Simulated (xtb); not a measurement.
# C3HBrO (SMILES O=c1cc1Br): GFN2-xTB

Aim: the electronic atomisation energy of C3HBrO at GFN2-xTB, from 5 runs. 

The calculation is run with xtb 6.7.1.

1 further run of the same task is left out (set aside as unsound or not needed).

**1. The system as given**

C3HBrO: 6 atoms, total charge 0, spin state singlet. As SMILES, `O=c1cc1Br`. Geometry: relaxed at GFN2-xTB.

Bond lengths: O1–C2 1.184 Å, C2–C3 1.433 Å, C2–C4 1.442 Å, C3–C4 1.352 Å, C4–Br5 1.849 Å, C3–H6 1.067 Å. Angles: O1–C2–C3 153.2°, O1–C2–C4 150.7°, C3–C2–C4 56.1°, C2–C3–C4 62.3°, C2–C4–C3 61.6°, C2–C4–Br5 155.8°, C3–C4–Br5 142.6°, C2–C3–H6 151.7°, C4–C3–H6 145.9°.

**2. Energy and forces at GFN2-xTB**

The input, mol.xyz:

```xyz
6

O      0.174340    -2.112890    -0.056090
C      0.113180    -0.934080     0.032790
C      0.392790     0.316350     0.674210
C     -0.328370     0.344320    -0.468720
Br    -1.180620     1.492660    -1.641280
H      0.828690     0.893640     1.459090
```

Launch:

```
xtb --json --gfn 2 --grad -- mol.xyz > mol.out 2> xtb.err
```

The log of the run:

```text
* xtb version 6.7.1
[...]
          :  # basis functions                  27          :
[...]
          :  # electrons                        26          :
[...]
          :  Hamiltonian                  GFN2-xTB          :
[...]
          :  net charge                          0          :
          :  unpaired electrons                  0          :
[...]
   *** convergence criteria satisfied after 13 iterations ***
[...]
         ::                     SUMMARY                     ::
         :::::::::::::::::::::::::::::::::::::::::::::::::::::
         :: total energy             -14.971848335127 Eh    ::
         :: gradient norm              0.000586101167 Eh/a0 ::
         :: HOMO-LUMO gap              3.232071724705 eV    ::
         ::.................................................::
         :: SCC energy               -15.138620462315 Eh    ::
         :: -> isotropic ES            0.025177005248 Eh    ::
         :: -> anisotropic ES          0.001813697087 Eh    ::
         :: -> anisotropic XC          0.004141153343 Eh    ::
         :: -> dispersion             -0.003771320768 Eh    ::
         :: repulsion energy           0.166772127187 Eh    ::
         :: add. restraining           0.000000000000 Eh    ::
         :: total charge               0.000000000000 e     ::
         :::::::::::::::::::::::::::::::::::::::::::::::::::::
[...]
        13        2.0000           -0.4148132             -11.2876 (HOMO)
        14                         -0.2960368              -8.0556 (LUMO)
[...]
     #   Z          covCN         q      C6AA      α(0)
     1   8 O        0.856    -0.316    20.071     6.007
     2   6 C        2.816     0.267    22.493     7.771
     3   6 C        2.901    -0.052    29.287     8.873
     4   6 C        2.879     0.069    26.457     8.432
     5  35 Br       0.935    -0.068   186.813    22.037
     6   1 H        0.927     0.100     1.788     2.091
[...]
molecular dipole:
                 x           y           z       tot (Debye)
 q only:        0.180       0.779       0.409
   full:        0.292       0.912       0.608       2.884
molecular quadrupole (traceless):
[...]
          | TOTAL ENERGY              -14.971848335127 Eh   |
          | GRADIENT NORM               0.000586101167 Eh/α |
          | HOMO-LUMO GAP               3.232071724705 eV   |
           -------------------------------------------------
[...]
```

Standard error:

```text
normal termination of xtb
```

Run time: 0.038 s. Hardware: 1 thread of Intel Xeon Platinum 8559C (Emerald Rapids), shared host.

**3. The Br atom: a single-point energy at GFN2-xTB**

The input, geom.xyz:

```xyz
1

Br     0.000000     0.000000     0.000000
```

Launch:

```
xtb geom.xyz --sp --uhf 1 --parallel 1 > geom.out 2> xtb.err
```

The log of the run:

```text
* xtb version 6.7.1
[...]
          :  # basis functions                  10          :
[...]
          :  # electrons                         7          :
[...]
          :  Hamiltonian                  GFN2-xTB          :
[...]
          :  net charge                          0          :
          :  unpaired electrons                  1          :
[...]
   *** convergence criteria satisfied after 3 iterations ***
[...]
         ::                     SUMMARY                     ::
         :::::::::::::::::::::::::::::::::::::::::::::::::::::
         :: total energy              -4.048339371234 Eh    ::
         :: gradient norm              0.000000000000 Eh/a0 ::
         :: HOMO-LUMO gap             12.636804000000 eV    ::
         ::.................................................::
         :: SCC energy                -4.048339371234 Eh    ::
         :: -> isotropic ES            0.000000000000 Eh    ::
         :: -> anisotropic ES          0.000000000000 Eh    ::
         :: -> anisotropic XC          0.000000000000 Eh    ::
         :: -> dispersion              0.000000000000 Eh    ::
         :: repulsion energy           0.000000000000 Eh    ::
         :: add. restraining           0.000000000000 Eh    ::
         :: total charge               0.000000000000 e     ::
         :::::::::::::::::::::::::::::::::::::::::::::::::::::
[...]
         4        1.6667           -0.4626308             -12.5888 (HOMO)
         5                          0.0017632               0.0480 (LUMO)
[...]
     #   Z          covCN         q      C6AA      α(0)
     1  35 Br       0.000     0.000   167.860    20.820
 Mol. C6AA /au·bohr⁶  :        167.859638
 Mol. C8AA /au·bohr⁸  :      10613.595360
 Mol. α(0) /au        :         20.819971
[...]
molecular dipole:
                 x           y           z       tot (Debye)
 q only:        0.000       0.000       0.000
   full:        0.000       0.000       0.000       0.000
molecular quadrupole (traceless):
[...]
          | TOTAL ENERGY               -4.048339371234 Eh   |
          | GRADIENT NORM               0.000000000000 Eh/α |
          | HOMO-LUMO GAP              12.636804000000 eV   |
           -------------------------------------------------
[...]
```

Standard error:

```text
normal termination of xtb
```

Run time: 0.035 s. Hardware: 1 thread of Intel Xeon Platinum 8559C (Emerald Rapids), shared host.

**4. The C atom: a single-point energy at GFN2-xTB**

The input, input.inp:

```
$chrg 0
$spin 2
$end
```

The input, geom.xyz:

```xyz
1

C      0.00000     0.00000     0.00000
```

Run the same way, it converges to -1.79330 Eh (log not shown).

**5. The H atom: the energy at GFN2-xTB**

The input, .CHRG:

```
0
```

The input, .UHF:

```
1
```

The input, coord:

```
$coord
      0.000000000000      0.000000000000      0.000000000000  h
$end
```

Run the same way, it converges to -0.39348 Eh (log not shown).

**6. The O atom: a single-point energy at GFN2-xTB**

The input, detailed.inp:

```
$chrg 0
$spin 2
$end
```

The input, coord:

```
$coord
      0.000000000000      0.000000000000      0.000000000000  o
$end
```

Launch:

```
xtb coord --gfn 2 --input detailed.inp > xtb.out
```

The log of the run:

```text
* xtb version 6.7.1
[...]
          :  # basis functions                   4          :
[...]
          :  # electrons                         6          :
[...]
          :  Hamiltonian                  GFN2-xTB          :
[...]
          :  net charge                          0          :
          :  unpaired electrons                  2          :
[...]
   *** convergence criteria satisfied after 3 iterations ***
[...]
         ::                     SUMMARY                     ::
         :::::::::::::::::::::::::::::::::::::::::::::::::::::
         :: total energy              -3.767606950376 Eh    ::
         :: gradient norm              0.000000000000 Eh/a0 ::
         :: HOMO-LUMO gap              0.000000000000 eV    ::
         ::.................................................::
         :: SCC energy                -3.767606950376 Eh    ::
         :: -> isotropic ES            0.000000000000 Eh    ::
         :: -> anisotropic ES          0.000000000000 Eh    ::
         :: -> anisotropic XC          0.000000000000 Eh    ::
         :: -> dispersion              0.000000000000 Eh    ::
         :: repulsion energy           0.000000000000 Eh    ::
         :: add. restraining           0.000000000000 Eh    ::
         :: total charge              -0.000000000000 e     ::
         :::::::::::::::::::::::::::::::::::::::::::::::::::::
[...]
         4        1.3333           -0.5697291             -15.5031 (HOMO)
      -------------------------------------------------------------
[...]
     #   Z          covCN         q      C6AA      α(0)
     1   8 o        0.000    -0.000    15.568     5.197
 Mol. C6AA /au·bohr⁶  :         15.568032
 Mol. C8AA /au·bohr⁸  :        314.171359
 Mol. α(0) /au        :          5.196904
[...]
molecular dipole:
                 x           y           z       tot (Debye)
 q only:        0.000       0.000       0.000
   full:        0.000       0.000       0.000       0.000
molecular quadrupole (traceless):
[...]
          | TOTAL ENERGY               -3.767606950376 Eh   |
          | GRADIENT NORM               0.000000000000 Eh/α |
          | HOMO-LUMO GAP              15.503117000000 eV   |
           -------------------------------------------------
[...]
```

Standard error:

```text
normal termination of xtb
```

Run time: 0.039 s. Hardware: 1 thread of Intel Xeon Platinum 8559C (Emerald Rapids), shared host.

**7. Outcome**

At GFN2-xTB:

```
                                quantity         value
                  molecule: total energy  -14.97185 Eh
                 molecule: dipole moment        2.88 D
                   molecule: HOMO energy     -11.29 eV
                   molecule: LUMO energy      -8.06 eV
                 molecule: HOMO–LUMO gap       3.23 eV
             molecule: dispersion energy  -9.90 kJ/mol
      molecule: largest force on an atom    0.019 eV/Å
molecule: mean polarisability (D4 model)    55.2 bohr³
                   Br atom: total energy   -4.04834 Eh
                  Br atom: dipole moment        0.00 D
    Br atom: HOMO energy (partly filled)     -12.59 eV
                    Br atom: LUMO energy       0.05 eV
 Br atom: mean polarisability (D4 model)    20.8 bohr³
                    C atom: total energy   -1.79330 Eh
                   C atom: dipole moment        0.00 D
     C atom: HOMO energy (partly filled)     -12.88 eV
                     C atom: LUMO energy     -12.88 eV
  C atom: mean polarisability (D4 model)    12.3 bohr³
                    H atom: total energy   -0.39348 Eh
                   H atom: dipole moment        0.00 D
     H atom: HOMO energy (partly filled)     -10.71 eV
  H atom: mean polarisability (D4 model)     5.0 bohr³
                    O atom: total energy   -3.76761 Eh
                   O atom: dipole moment        0.00 D
     O atom: HOMO energy (partly filled)     -15.50 eV
  O atom: mean polarisability (D4 model)     5.2 bohr³
           electronic atomisation energy     37.621 eV
```

The method runs without spin polarisation, so open shells lack the exchange term that lowers high spin: such energies come out too high. Taking the molecule apart into free atoms costs 37.62 eV (868 kcal/mol), before zero-point energy and without spin-orbit coupling. Tight-binding and semi-empirical models aren't fitted to free atoms, so this value can be far from the true one.
